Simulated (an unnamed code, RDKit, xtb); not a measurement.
**C3H11PSi2: ranking a sample of isomers**

A sample of isomers of C3H11PSi2 is drawn. Aim: find which of them has the lowest free energy at 298.15 K, then its properties. The sample is small against all isomers, and the most stable one of this formula need not be in it.

The funnel: GFN2-xTB relaxations, single points with a density functional, relaxations at B3LYP/def2-SVP, harmonic vibrations (at GFN2-xTB), and a last energy at a higher level. All values are calculated.

## Step 1: Drawing up candidates

Isomers were taken from a list of plausible structures; this is a sample, not all of them. That gives 14 candidates.

```tsv
label	SMILES	spin
c146	C=C[Si@H](P)C[SiH3]	singlet
c173	C=CC[SiH2][P@H][SiH3]	singlet
c248	C/C([SiH3])=C/[SiH2]P	singlet
c321	C=CC[Si@H]([SiH3])P	singlet
c354	C[C@@H]1[SiH2]C[Si@H]1P	singlet
c461	[SiH3][Si]1(P)CCC1	singlet
c586	C=C(C)[SiH2][SiH2]P	singlet
c610	[SiH3][Si@H](P)C1CC1	singlet
c639	C=C[SiH2]C[SiH2]P	singlet
c682	C[Si@@H]1CC[SiH2][P@H]1	singlet
c730	C[SiH2]/C=C/[SiH2]P	singlet
c856	C[C@@H]1[C@@H]([SiH3])[P@@]1[SiH3]	singlet
c898	C[Si@H]1C[Si@H](P)C1	singlet
c964	[SiH3][P@H][SiH2]C1CC1	singlet
```

Candidates are built by distance geometry, with a force field where one applies, in up to four conformers (letters a to d).

## Step 2: First filter: tight binding

All 40 starts are relaxed the same way. One of them, c639d (taken from a list of plausible isomers, embedded by distance geometry and MMFF94), in full:

Contents of start.xyz:

```xyz
17
c639d
C      1.973382    -1.865878    -2.395828
C      1.934250    -1.407653    -1.112709
C      0.174786     1.053741    -0.925296
P     -0.640459     2.530372     1.953565
Si     0.515727    -0.670204    -0.285211
Si    -1.230446     1.692133    -0.022217
H      1.128622    -1.777319    -3.042040
H      2.873425    -2.280608    -2.829343
H      2.848853    -1.552806    -0.508219
H      0.822538    -0.613237     1.178371
H     -0.654854    -1.531177    -0.433815
H      1.075656     1.668946    -0.862650
H     -0.052557     1.022619    -1.989866
H     -2.365228     0.735954     0.190131
H     -1.819498     2.847741    -0.821056
H      0.047937     3.695416     1.472849
H     -1.903740     3.233765     2.224845
```

Command:

```
xtb start.xyz --gfn 2 --opt
```

Output (excerpt; [...] marks lines left out):

```text
* xtb version 6.7.1
[...]
          :  # basis functions                  53          :
[...]
          :  # electrons                        36          :
[...]
          :  Hamiltonian                  GFN2-xTB          :
[...]
          :  net charge                          0          :
          :  unpaired electrons                  0          :
[...]
   *** convergence criteria satisfied after 15 iterations ***
[...]
   *** GEOMETRY OPTIMIZATION CONVERGED AFTER 49 ITERATIONS ***
[...]
   *** convergence criteria satisfied after 3 iterations ***
[...]
         ::                     SUMMARY                     ::
         :::::::::::::::::::::::::::::::::::::::::::::::::::::
         :: total energy             -17.947254526692 Eh    ::
         :: gradient norm              0.000975536667 Eh/a0 ::
         :: HOMO-LUMO gap              3.980394485911 eV    ::
         ::.................................................::
         :: SCC energy               -18.185735674760 Eh    ::
         :: -> isotropic ES            0.029364726373 Eh    ::
         :: -> anisotropic ES          0.004079905149 Eh    ::
         :: -> anisotropic XC          0.009997224352 Eh    ::
         :: -> dispersion             -0.013089884154 Eh    ::
         :: repulsion energy           0.238481148068 Eh    ::
         :: add. restraining           0.000000000000 Eh    ::
         :: total charge              -0.000000000000 e     ::
         :::::::::::::::::::::::::::::::::::::::::::::::::::::
[...]
        18        2.0000           -0.3766909             -10.2503 (HOMO)
        19                         -0.2304141              -6.2699 (LUMO)
[...]
     #   Z          covCN         q      C6AA      α(0)
     1   6          2.848    -0.079    29.965     8.972
     2   6          2.783    -0.136    31.456     9.187
     3   6          3.597    -0.250    26.278     7.418
     4  15          2.883    -0.295   174.197    23.716
     5  14          3.646     0.457    98.620    19.042
     6  14          3.681     0.462    98.229    18.988
     7   1          0.926     0.028     2.619     2.531
     8   1          0.926     0.034     2.535     2.490
     9   1          0.925     0.029     2.606     2.525
    10   1          0.917    -0.086     5.112     3.536
    11   1          0.917    -0.095     5.387     3.630
    12   1          0.925     0.024     2.670     2.555
    13   1          0.925     0.017     2.775     2.605
    14   1          0.917    -0.090     5.214     3.571
[...]
     #   Z sym  total        # sym  WBO       # sym  WBO       # sym  WBO
 ---------------------------------------------------------------------------
     1   6      3.989 --     2      1.998     7      0.981     8      0.974
     2   6      3.970 --     1      1.998     9      0.973     5      0.903
     3   6      3.967 --    13      0.985    12      0.977     6      0.921
                             5      0.884
     4  15      3.056 --    17      0.983    16      0.979     6      0.942
     5  14      3.635 --     2      0.903    11      0.890     3      0.884
                            10      0.884
     6  14      3.662 --     4      0.942     3      0.921    14      0.877
                            15      0.872
     7   1      0.999 --     1      0.981
     8   1      0.999 --     1      0.974
     9   1      0.999 --     2      0.973
    10   1      0.993 --     5      0.884
[...]
molecular dipole:
                 x           y           z       tot (Debye)
 q only:       -0.154      -0.116      -0.618
   full:        0.063       0.243      -0.677       1.836
molecular quadrupole (traceless):
[...]
          | TOTAL ENERGY              -17.947254526692 Eh   |
          | GRADIENT NORM               0.000975536667 Eh/α |
          | HOMO-LUMO GAP               3.980394485911 eV   |
           -------------------------------------------------
[...]
```

Hardware: 4 threads of Arm Neoverse V1, shared host.

## Step 3: What the search left

40 of the 40 relaxations converged; 1 ended on a minimum already found. 39 distinct structures remain, the lowest 22 here:

```tsv
label	start	SMILES after	spin	energy (kcal/mol)
c682a	drawn	C[Si@@H]1CC[SiH2][P@H]1	singlet	0.0
c682b	drawn	C[Si@@H]1CC[SiH2][P@H]1	singlet	0.4
c964a	drawn	[SiH3][P@H][SiH2]C1CC1	singlet	8.1
c964b	drawn	[SiH3][P@H][SiH2]C1CC1	singlet	8.5
c856a	drawn	C[C@@H]1[C@@H]([SiH3])[P@@]1[SiH3]	singlet	8.5
c964d	drawn	[SiH3][P@H][SiH2]C1CC1	singlet	8.7
c964c	drawn	[SiH3][P@H][SiH2]C1CC1	singlet	9.1
c173b	drawn	C=CC[SiH2][P@H][SiH3]	singlet	13.0
c173a	drawn	C=CC[SiH2][P@H][SiH3]	singlet	13.5
c173c	drawn	C=CC[SiH2][P@H][SiH3]	singlet	13.9
c173d	drawn	C=CC[SiH2][P@H][SiH3]	singlet	14.0
c248b	drawn	C/C([SiH3])=C/[SiH2]P	singlet	19.8
c248a	drawn	C/C([SiH3])=C/[SiH2]P	singlet	19.9
c461a	drawn	[SiH3][Si]1(P)CCC1	singlet	20.4
c610b	drawn	[SiH3][Si@H](P)C1CC1	singlet	21.7
c354b	drawn	C[C@@H]1[SiH2]C[Si@H]1P	singlet	22.2
c354a	drawn	C[C@@H]1[SiH2]C[Si@H]1P	singlet	22.6
c610c	drawn	[SiH3][Si@H](P)C1CC1	singlet	22.6
c610a	drawn	[SiH3][Si@H](P)C1CC1	singlet	22.8
c586a	drawn	C=C(C)[SiH2][SiH2]P	singlet	25.5
c586d	drawn	C=C(C)[SiH2][SiH2]P	singlet	25.5
c898a	drawn	C[Si@H]1C[Si@H](P)C1	singlet	25.7
```

## Step 4: Screening with a density functional

A choice of the minima (the low ones first, few conformers of a pattern, up to a cap) and the lowest that fell apart get a single point at r2SCAN-D4/def2-SVP on the tight-binding geometry, and one at HF/STO-3G for comparison. The lowest singlets are also tried as triplets at the same geometry (label ending in t). Within 30 kcal/mol but not screened, among others: c964d, c964c, c173c, c173d, c610a, c898a, c898b, c586b, c586c, c321a and 5 more. The first, c682a:

Contents of input.yaml:

```yaml
crystal:
  periodic: [false, false, false]
  atoms:
    - {symbol: C, position_ang: [3.990090, 1.975203, 1.192627]}
    - {symbol: C, position_ang: [1.876590, -0.298728, 0.681854]}
    - {symbol: C, position_ang: [0.466255, -0.480692, 0.125751]}
    - {symbol: P, position_ang: [0.953594, 2.760327, -0.149555]}
    - {symbol: Si, position_ang: [2.153999, 1.502054, 1.288289]}
    - {symbol: Si, position_ang: [0.031723, 0.941795, -1.080064]}
    - {symbol: H, position_ang: [4.602595, 1.284178, 1.761953]}
    - {symbol: H, position_ang: [4.150294, 2.970893, 1.592273]}
    - {symbol: H, position_ang: [4.343554, 1.972401, 0.165688]}
    - {symbol: H, position_ang: [1.654064, 1.645112, 2.667831]}
    - {symbol: H, position_ang: [2.061763, -1.014981, 1.483739]}
    - {symbol: H, position_ang: [2.600860, -0.519389, -0.105640]}
    - {symbol: H, position_ang: [-0.247308, -0.475640, 0.953060]}
    - {symbol: H, position_ang: [0.371947, -1.452356, -0.361003]}
    - {symbol: H, position_ang: [-1.417031, 1.073803, -1.244821]}
    - {symbol: H, position_ang: [0.673660, 0.730435, -2.381838]}
    - {symbol: H, position_ang: [-0.084799, 2.983173, 0.733366]}
basis:
  gaussian: {orbitals: def2-SVP}
total_charge: 0
hamiltonian: {xc: r2scan, dispersion: d4}
scf: {lower_state_search: "off"}
```

Command:

```
dft run input.yaml --threads 4 --pin off --max-ram 7830MiB --events-out events.jsonl --progress --plain --runs-dir runs
```

Output (excerpt; [...] marks lines left out):

```text
Warning: RAYON_NUM_THREADS=4 ignored (pool sized by the plan → 4); use --threads N
Functional definition: r2SCAN
  name "r2SCAN"
[...]
1711 factors; their error is unknown
[...]
mean field -28321.14699298 eV, -1040.7829552290 hartree, gradient 9.4e-6 eV, S^2 0.000000; 0 other end points of the search recorded, 0 dependent functions left out
reference -28321.14700563 eV, -1040.7829556940 hartree; 36, 36 occupied and 115, 115 virtual orbitals, 1711 factors
Total energy: -28321.27896539 eV, -1040.7878051258 hartree
Checks for a lower state left out: stability, starts, cluster_reference, orbital_swaps, neighbouring_geometries, increment
```

Run time: 3 s. Hardware: 4 threads of Arm Neoverse V1, shared host; peak memory 0.21 GiB.

Relative energies in kcal/mol, each column from its lowest structure that stays in one piece:

```tsv
label	SMILES	spin	GFN2-xTB	HF/STO-3G	r2SCAN-D4/def2-SVP
c682a	C[Si@@H]1CC[SiH2][P@H]1	singlet	0.0	0.0	0.0
c682b	C[Si@@H]1CC[SiH2][P@H]1	singlet	0.4	0.2	0.0
c354b	C[C@@H]1[SiH2]C[Si@H]1P	singlet	22.2	31.3	24.5
c354a	C[C@@H]1[SiH2]C[Si@H]1P	singlet	22.6	30.8	24.5
c461a	[SiH3][Si]1(P)CCC1	singlet	20.4	37.8	36.5
c173a	C=CC[SiH2][P@H][SiH3]	singlet	13.5	62.7	36.5
c173b	C=CC[SiH2][P@H][SiH3]	singlet	13.0	63.6	37.4
c964a	[SiH3][P@H][SiH2]C1CC1	singlet	8.1	56.7	39.5
c964b	[SiH3][P@H][SiH2]C1CC1	singlet	8.5	56.8	40.1
c586a	C=C(C)[SiH2][SiH2]P	singlet	25.5	63.1	41.6
c586d	C=C(C)[SiH2][SiH2]P	singlet	25.5	62.8	42.4
c856a	C[C@@H]1[C@@H]([SiH3])[P@@]1[SiH3]	singlet	8.5	59.8	43.0
c610b	[SiH3][Si@H](P)C1CC1	singlet	21.7	59.1	44.6
c248a	C/C([SiH3])=C/[SiH2]P	singlet	19.9	65.7	45.0
c248b	C/C([SiH3])=C/[SiH2]P	singlet	19.8	66.1	45.3
c610c	[SiH3][Si@H](P)C1CC1	singlet	22.6	59.2	45.6
c682at	C[Si@@H]1CC[SiH2][P@H]1	triplet	–	–	120.3
c354bt	C[C@@H]1[SiH2]C[Si@H]1P	triplet	–	–	150.0
```

Measured from c682a, GFN2-xTB misplaces c856a by 35 kcal/mol against r2SCAN-D4/def2-SVP, so minima dropped on its energies alone could hide the lowest isomer.

## Step 5: Refinement at B3LYP/def2-SVP

3 candidates are relaxed at B3LYP/def2-SVP (chosen among the lowest in one piece, one conformer a pattern). The first, c682a:

input.yaml, as its differences from that of step 4:

```diff
@@ -1 +1,4 @@
+basis:
+  gaussian:
+    orbitals: def2-SVP
 crystal:
@@ -20,6 +23,7 @@
     - {symbol: H, position_ang: [-0.084799, 2.983173, 0.733366]}
-basis:
-  gaussian: {orbitals: def2-SVP}
-total_charge: 0
-hamiltonian: {xc: r2scan, dispersion: d4}
-scf: {lower_state_search: "off"}
+scf:
+  lower_state_search: off
+hamiltonian:
+  xc: {name: B3LYP}
+relax:
+  f_tol: 0.006
```

Command:

```
dft run input.yaml --threads 4 --pin off --max-ram 7830MiB --events-out events.jsonl --progress --plain --runs-dir runs
```

Output:

```text
Warning: RAYON_NUM_THREADS=4 ignored (pool sized by the plan → 4); use --threads N
The last accepted step is kept in runs//last_step.txt (removed where the run ends without a failure and the disk answers)
Functional definition: B3LYP
  name "B3LYP"
  parameter a0 = 0.2
  parameter ax = 0.72
  parameter ac = 0.81
  exchange = (1 - a0 - ax)*slater_x + ax*b88_x + a0*exact_x
  correlation = (1 - ac)*vwn_rpa_c + ac*lyp_c
these checks for a lower state are left out or cut short: stability, starts, cluster_reference, orbital_swaps, neighbouring_geometries, increment
1615 factors; integrals over basis functions are off by at most 6.0e-4 eV
mean field evaluation 1: about -28315.4117 eV, gradient 6.7e1 eV
mean field evaluation 2: about -28306.0518 eV, gradient 8.7e1 eV
mean field evaluation 4: about -28326.7668 eV, gradient 4.6e0 eV
mean field evaluation 8: about -28326.8330 eV, gradient 3.6e-2 eV
mean field evaluation 16: about -28326.8330 eV, gradient 3.4e-6 eV
mean field -28326.83302327 eV, -1040.9919129880 hartree, gradient 3.4e-6 eV, S^2 0.000000; 0 other end points of the search recorded, 0 dependent functions left out
the calculation of the forces begins
reference -28326.83332671 eV, -1040.9919241395 hartree; 36, 36 occupied and 115, 115 virtual orbitals, 1615 factors
relax step   1: F+E_penalty+E_count = -28326.83302327 eV  Δ(F+E_penalty+E_count) = +0.000e0 eV  max|allowed force component| = 8.490e-1 eV/Å  Δτ_max = 0.0000 Å  (15 SCF iters, accepted)
these checks for a lower state are left out or cut short: stability, starts, cluster_reference, orbital_swaps, neighbouring_geometries, increment
1615 factors; integrals over basis functions are off by at most 6.3e-4 eV
mean field -28326.94173197 eV, -1040.9959079593 hartree, gradient 9.3e-7 eV, S^2 0.000000; 0 other end points of the search recorded, 0 dependent functions left out
the calculation of the forces begins
reference -28326.94203772 eV, -1040.9959191951 hartree; 36, 36 occupied and 115, 115 virtual orbitals, 1615 factors
relax step   2: F+E_penalty+E_count = -28326.94173197 eV  Δ(F+E_penalty+E_count) = -1.087e-1 eV  max|allowed force component| = 4.499e-1 eV/Å  Δτ_max = 0.0862 Å  (18 SCF iters, accepted)
these checks for a lower state are left out or cut short: stability, starts, cluster_reference, orbital_swaps, neighbouring_geometries, increment
1615 factors; integrals over basis functions are off by at most 6.5e-4 eV
mean field evaluation 32: about -28326.9599 eV, gradient 2.2e-6 eV
mean field -28326.95989777 eV, -1040.9965755398 hartree, gradient 2.2e-6 eV, S^2 0.000000; 0 other end points of the search recorded, 0 dependent functions left out
the calculation of the forces begins
reference -28326.96020365 eV, -1040.9965867810 hartree; 36, 36 occupied and 115, 115 virtual orbitals, 1615 factors
relax step   3: F+E_penalty+E_count = -28326.95989777 eV  Δ(F+E_penalty+E_count) = -1.817e-2 eV  max|allowed force component| = 7.492e-2 eV/Å  Δτ_max = 0.0843 Å  (18 SCF iters, accepted)
[... 5 lines left out ...]
relax step   4: F+E_penalty+E_count = -28326.96213178 eV  Δ(F+E_penalty+E_count) = -2.234e-3 eV  max|allowed force component| = 3.232e-2 eV/Å  Δτ_max = 0.0212 Å  (18 SCF iters, accepted)
[... 5 lines left out ...]
relax step   5: F+E_penalty+E_count = -28326.96248737 eV  Δ(F+E_penalty+E_count) = -3.556e-4 eV  max|allowed force component| = 1.960e-2 eV/Å  Δτ_max = 0.0118 Å  (13 SCF iters, accepted)
[... 5 lines left out ...]
relax step   6: F+E_penalty+E_count = -28326.96274782 eV  Δ(F+E_penalty+E_count) = -2.604e-4 eV  max|allowed force component| = 7.009e-3 eV/Å  Δτ_max = 0.0133 Å  (13 SCF iters, accepted)
[... 5 lines left out ...]
relax step   7: F+E_penalty+E_count = -28326.96278017 eV  Δ(F+E_penalty+E_count) = -3.236e-5 eV  max|allowed force component| = 2.606e-3 eV/Å  Δτ_max = 0.0080 Å  (12 SCF iters, accepted)
these checks for a lower state are left out or cut short: stability, starts, cluster_reference, orbital_swaps, neighbouring_geometries, increment
1615 factors; integrals over basis functions are off by at most 6.4e-4 eV
mean field -28326.96279009 eV, -1040.9966818307 hartree, gradient 2.8e-6 eV, S^2 0.000000; 0 other end points of the search recorded, 0 dependent functions left out
the calculation of the forces begins
reference -28326.96309517 eV, -1040.9966930424 hartree; 36, 36 occupied and 115, 115 virtual orbitals, 1615 factors
relax step   8: F+E_penalty+E_count = -28326.96279009 eV  Δ(F+E_penalty+E_count) = -9.914e-6 eV  max|allowed force component| = 2.853e-3 eV/Å  Δτ_max = 0.0067 Å  (12 SCF iters, accepted)
Total energy: -28326.96309517 eV, -1040.9966930424 hartree
Atom 0 at     4.011763     1.967562     1.208779 Å, force     0.000427    -0.001018    -0.001535 eV/Å
Atom 1 at     1.886836    -0.291629     0.657357 Å, force     0.000222    -0.002853    -0.000725 eV/Å
Atom 2 at     0.447800    -0.486643     0.132005 Å, force    -0.000321     0.001390    -0.001095 eV/Å
Atom 3 at     0.915816     2.817000    -0.145039 Å, force    -0.000456     0.000857     0.001892 eV/Å
Atom 4 at     2.184856     1.498376     1.263162 Å, force    -0.001233     0.001209     0.001112 eV/Å
Atom 5 at     0.017835     0.926427    -1.073840 Å, force     0.000626    -0.002090    -0.002792 eV/Å
Atom 6 at     4.607360     1.290785     1.844156 Å, force    -0.000332     0.000807    -0.000044 eV/Å
Atom 7 at     4.164804     2.996513     1.571018 Å, force    -0.000167    -0.000256    -0.000025 eV/Å
Atom 8 at     4.405838     1.907881     0.181319 Å, force     0.000842     0.000541     0.000242 eV/Å
Atom 9 at     1.670965     1.666557     2.658172 Å, force     0.000612     0.000522    -0.000554 eV/Å
Atom 10 at     2.126414    -1.008518     1.462817 Å, force    -0.000264    -0.000845     0.001652 eV/Å
Atom 11 at     2.614561    -0.490673    -0.151291 Å, force     0.000899     0.000864     0.000625 eV/Å
Atom 12 at    -0.275524    -0.448816     0.966319 Å, force     0.000098    -0.000012     0.000573 eV/Å
Atom 13 at     0.316998    -1.472094    -0.348913 Å, force     0.000133    -0.000182    -0.000405 eV/Å
Atom 14 at    -1.449230     1.073151    -1.308738 Å, force    -0.000568     0.000750    -0.000506 eV/Å
Atom 15 at     0.685547     0.692010    -2.390701 Å, force    -0.001214     0.000656     0.002156 eV/Å
Atom 16 at    -0.150789     2.959698     0.796929 Å, force     0.000695    -0.000338    -0.000571 eV/Å
Dipole moment:     0.125889    -0.321006     0.163789 e Å
Checks for a lower state left out: stability, starts, cluster_reference, orbital_swaps, neighbouring_geometries, increment
```

Run time: 24 s. Hardware: 4 threads of Arm Neoverse V1, shared host; peak memory 0.41 GiB.

Energy change by step (eV): 0.0000, -0.1087, -0.1269, -0.1291, -0.1295, -0.1297, -0.1298, -0.1298.

After the run. Some bond lengths: C2–C3 1.544 Å, C1–Si5 1.887 Å, C2–Si5 1.913 Å, P4–Si5 2.309 Å, C3–Si6 1.907 Å, P4–Si6 2.290 Å, C1–H7 1.103 Å, C1–H8 1.102 Å, C1–H9 1.102 Å, Si5–H10 1.496 Å, C2–H11 1.105 Å, C2–H12 1.106 Å, C3–H13 1.105 Å, C3–H14 1.104 Å, Si6–H15 1.493 Å, Si6–H16 1.495 Å. Some angles: C2–C3–Si6 109.4°, C3–C2–Si5 111.8°, C1–Si5–C2 112.0°, C1–Si5–P4 111.9°, C2–Si5–P4 104.8°, Si5–P4–Si6 89.5°, C3–Si6–P4 105.5°, C2–C3–H13 110.4°, C2–C3–H14 111.8°, Si6–C3–H13 107.7°.

## Step 6: After refinement

```tsv
label	spin	r2SCAN-D4/def2-SVP (kcal/mol)	B3LYP/def2-SVP, relaxed (kcal/mol)	time
c682a	singlet	0.0	0.0	24 s
c354b	singlet	24.5	20.4	54 s
c461a	singlet	36.5	32.2	37 s
```

c682a: Some bond lengths: C2–C3 1.544 Å, C1–Si5 1.887 Å, C2–Si5 1.913 Å, P4–Si5 2.309 Å, C3–Si6 1.907 Å, P4–Si6 2.290 Å, C1–H7 1.103 Å, C1–H8 1.102 Å, C1–H9 1.102 Å, Si5–H10 1.496 Å, C2–H11 1.105 Å, C2–H12 1.106 Å, C3–H13 1.105 Å, C3–H14 1.104 Å, Si6–H15 1.493 Å, Si6–H16 1.495 Å. Some angles: C2–C3–Si6 109.4°, C3–C2–Si5 111.8°, C1–Si5–C2 112.0°, C1–Si5–P4 111.9°, C2–Si5–P4 104.8°, Si5–P4–Si6 89.5°, C3–Si6–P4 105.5°, C2–C3–H13 110.4°, C2–C3–H14 111.8°, Si6–C3–H13 107.7°.

c354b: Some bond lengths: C1–C2 1.531 Å, C2–Si5 1.922 Å, C3–Si5 1.913 Å, C2–Si6 1.922 Å, C3–Si6 1.913 Å, P4–Si6 2.289 Å, C1–H7 1.104 Å, C1–H8 1.102 Å, C1–H9 1.103 Å, C2–H10 1.108 Å, Si5–H11 1.495 Å, Si5–H12 1.496 Å, C3–H13 1.100 Å, C3–H14 1.103 Å, Si6–H15 1.497 Å, P4–H16 1.431 Å. Some angles: C1–C2–Si5 122.4°, C1–C2–Si6 122.2°, Si5–C2–Si6 86.9°, C2–Si5–C3 90.6°, Si5–C3–Si6 87.4°, C2–Si6–C3 90.6°, C2–Si6–P4 115.0°, C3–Si6–P4 115.1°, C1–C2–H10 110.1°, Si5–C2–H10 106.0°.

c461a: Some bond lengths: C1–C2 1.562 Å, C2–C3 1.562 Å, C1–Si6 1.917 Å, C3–Si6 1.917 Å, P4–Si6 2.296 Å, Si5–Si6 2.360 Å, Si5–H7 1.496 Å, Si5–H8 1.495 Å, Si5–H9 1.495 Å, P4–H10 1.431 Å, P4–H11 1.431 Å, C1–H12 1.100 Å, C1–H13 1.103 Å, C2–H14 1.104 Å, C2–H15 1.102 Å, C3–H16 1.100 Å. Some angles: C1–C2–C3 101.3°, C2–C1–Si6 87.4°, C2–C3–Si6 87.4°, C1–Si6–C3 78.1°, C1–Si6–P4 116.0°, C1–Si6–Si5 114.7°, C3–Si6–P4 116.1°, C3–Si6–Si5 114.7°, P4–Si6–Si5 113.1°, C1–C2–H14 114.4°.

(Continued in part 2 of 2.)
